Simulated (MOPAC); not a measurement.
# C3H3BrClF2I (SMILES FC(I)C(F)C(Cl)Br) at PM6

What is the adiabatic ionisation energy of C3H3BrClF2I at PM6? 

The calculation is run with MOPAC 23.2.5.

14 further runs of the same task are left out: 1 that didn't finish, 13 set aside as unsound or not needed.

## 1. The system as given

The species is C3H3BrClF2I (11 atoms), meant as a singlet with charge 0. SMILES: `FC(I)C(F)C(Cl)Br`. All atoms were displaced at random from a relaxed shape. The run starts from this shape.

Bond lengths: F1–C2 1.352 Å, C2–I3 2.153 Å, C2–C4 1.528 Å, C4–F5 1.360 Å, C4–C6 1.538 Å, C6–Cl7 1.758 Å, C6–Br8 1.908 Å, C2–H9 1.087 Å, C4–H10 1.094 Å, C6–H11 1.091 Å. Some angles: F1–C2–I3 109.4°, F1–C2–C4 112.4°, I3–C2–C4 113.9°, C2–C4–F5 106.5°, C2–C4–C6 117.3°, F5–C4–C6 109.2°, C4–C6–Cl7 110.7°, C4–C6–Br8 109.4°, Cl7–C6–Br8 112.3°, F1–C2–H9 109.8°.

## 2. A geometry optimisation at PM6

The input, mol.mop:

```
PM6 DISP BONDS GRADIENTS CYCLES=300 GNORM=0.02 AUX(PRECISION=6) THREADS=1
C3H3BrClF2I
FC(I)C(F)C(Cl)Br
F     -2.001664    -0.455842     0.746179
C     -1.134586     0.554115     0.510010
I     -0.245864     1.180366     2.368008
C     -0.116814     0.205297    -0.575236
F      0.364214     1.385791    -1.047921
C      1.062627    -0.695241    -0.171889
Cl     0.484895    -2.217440     0.492123
Br     2.208575    -0.951344    -1.675686
H     -1.677212     1.435875     0.179509
H     -0.672218    -0.293725    -1.374163
H      1.659110    -0.193868     0.592087
```

On the command line:

```console
mopac mol.mop
```

mol.out (excerpt; [...] marks lines left out):

```text
MOPAC v23.2.5
PM6 CALCULATION RESULTS
[...]
 *  GNORM      - EXIT WHEN GRADIENT NORM DROPS BELOW 0.020
[...]
           Empirical Formula: C3 H3 F2 I Cl Br  =    11 atoms
      MOLECULAR POINT GROUP   :   C1
[...]
 CYCLE:     1 TIME:   0.012 TIME LEFT:  2.00D  GRAD.:    59.803 HEAT: -83.87888
[...]
 CYCLE:    59 TIME:   0.008 TIME LEFT:  2.00D  GRAD.:     0.037 HEAT: -88.41211
[...]
     SCF FIELD WAS ACHIEVED
[...]
                              SUM =        -88.41211 KCAL/MOL = FINAL HEAT OF FORMATION
          TOTAL ENERGY            =      -2081.66476 EV
          ELECTRONIC ENERGY       =      -7278.19627 EV
          CORE-CORE REPULSION     =       5196.53151 EV
          COSMO AREA              =        175.49 SQUARE ANGSTROMS
          COSMO VOLUME            =        185.87 CUBIC ANGSTROMS
          GRADIENT NORM           =          0.03683          =       0.01111 PER ATOM
          IONIZATION POTENTIAL    =         10.437212 EV
          HOMO LUMO ENERGIES (EV) =        -10.437 -1.838
          NO. OF FILLED LEVELS    =         25
          MOLECULAR WEIGHT        =        319.3150         POINT GROUP:  C1
[...]
                             CARTESIAN COORDINATES
   1    F       -1.815186851    -0.606159528     0.912623485
   2    C       -1.154108765     0.515062748     0.541898239
   3    I       -0.221753327     1.314917610     2.332814840
   4    C       -0.158940533     0.191913850    -0.580308989
   5    F        0.369430823     1.390400892    -0.980858905
   6    C        0.990102292    -0.731478893    -0.156750500
   7   Cl        0.317165061    -2.311105605     0.258185544
   8   Br        2.289275620    -0.924948978    -1.615450862
   9    H       -1.913051149     1.269190908     0.228332621
  10    H       -0.702338961    -0.231455075    -1.470837819
  11    H        1.561686842    -0.340038078     0.727348029
           Empirical Formula: C3 H3 F2 I Cl Br  =    11 atoms
[...]
              NET ATOMIC CHARGES AND DIPOLE CONTRIBUTIONS
  ATOM NO.   TYPE          CHARGE      No. of ELECS.   s-Pop       p-Pop       d-Pop
    1          F          -0.119210        7.1192     1.97178     5.14743
    2          C          -0.025547        4.0255     1.14962     2.87593
    3          I          -0.069221        7.0692     1.98364     5.08075     0.00483
    4          C           0.021242        3.9788     1.13640     2.84236
    5          F          -0.142967        7.1430     1.97361     5.16936
    6          C          -0.076355        4.0764     1.14660     2.92975
    7         Cl          -0.073893        7.0739     1.99113     5.07487     0.00789
    8         Br          -0.092671        7.0927     1.99006     5.09454     0.00807
    9          H           0.184669        0.8153     0.81533
   10          H           0.177579        0.8224     0.82242
   11          H           0.216374        0.7836     0.78363
 DIPOLE           X         Y         Z       TOTAL
 POINT-CHG.    -1.183     0.987    -0.362     1.582
 HYBRID         0.421    -0.084     0.121     0.446
 SUM           -0.762     0.903    -0.240     1.205
[...]
 * JOB ENDED NORMALLY *
[...]
```

Run time: 0.4 s. Hardware: 1 thread of Arm Neoverse V2, shared host.

Steps, from the record of the run:

```
step  energy from the first frame kept (eV)  largest force (eV/Å)
   0                                 0.0000                1.2035
   3                                -0.1200                0.9924
   6                                -0.1504                0.3385
   9                                -0.1676                0.2325
  12                                -0.1751                0.0855
  15                                -0.1821                0.0934
  18                                -0.1876                0.0961
  21                                -0.1919                0.0483
  24                                -0.1936                0.0454
  27                                -0.1952                0.0386
  30                                -0.1958                0.0175
  33                                -0.1960                0.0217
  36                                -0.1962                0.0157
  39                                -0.1964                0.0131
  42                                -0.1966                0.0063
  45                                -0.1966                0.0025
  48                                -0.1966                0.0010
  51                                -0.1966                0.0007
  54                                -0.1965                0.0145
  57                                -0.1966                0.0008
  58                                -0.1966                0.0008
```

After the run. Bond lengths: F1–C2 1.353 Å, C2–I3 2.172 Å, C2–C4 1.534 Å, C4–F5 1.370 Å, C4–C6 1.534 Å, C6–Cl7 1.766 Å, C6–Br8 1.963 Å, C2–H9 1.115 Å, C4–H10 1.126 Å, C6–H11 1.123 Å. Some angles: F1–C2–I3 106.8°, F1–C2–C4 110.0°, I3–C2–C4 113.7°, C2–C4–F5 106.2°, C2–C4–C6 114.3°, F5–C4–C6 108.6°, C4–C6–Cl7 108.5°, C4–C6–Br8 110.5°, Cl7–C6–Br8 109.8°, F1–C2–H9 107.8°.

(Part 1 of 2 ends here.)
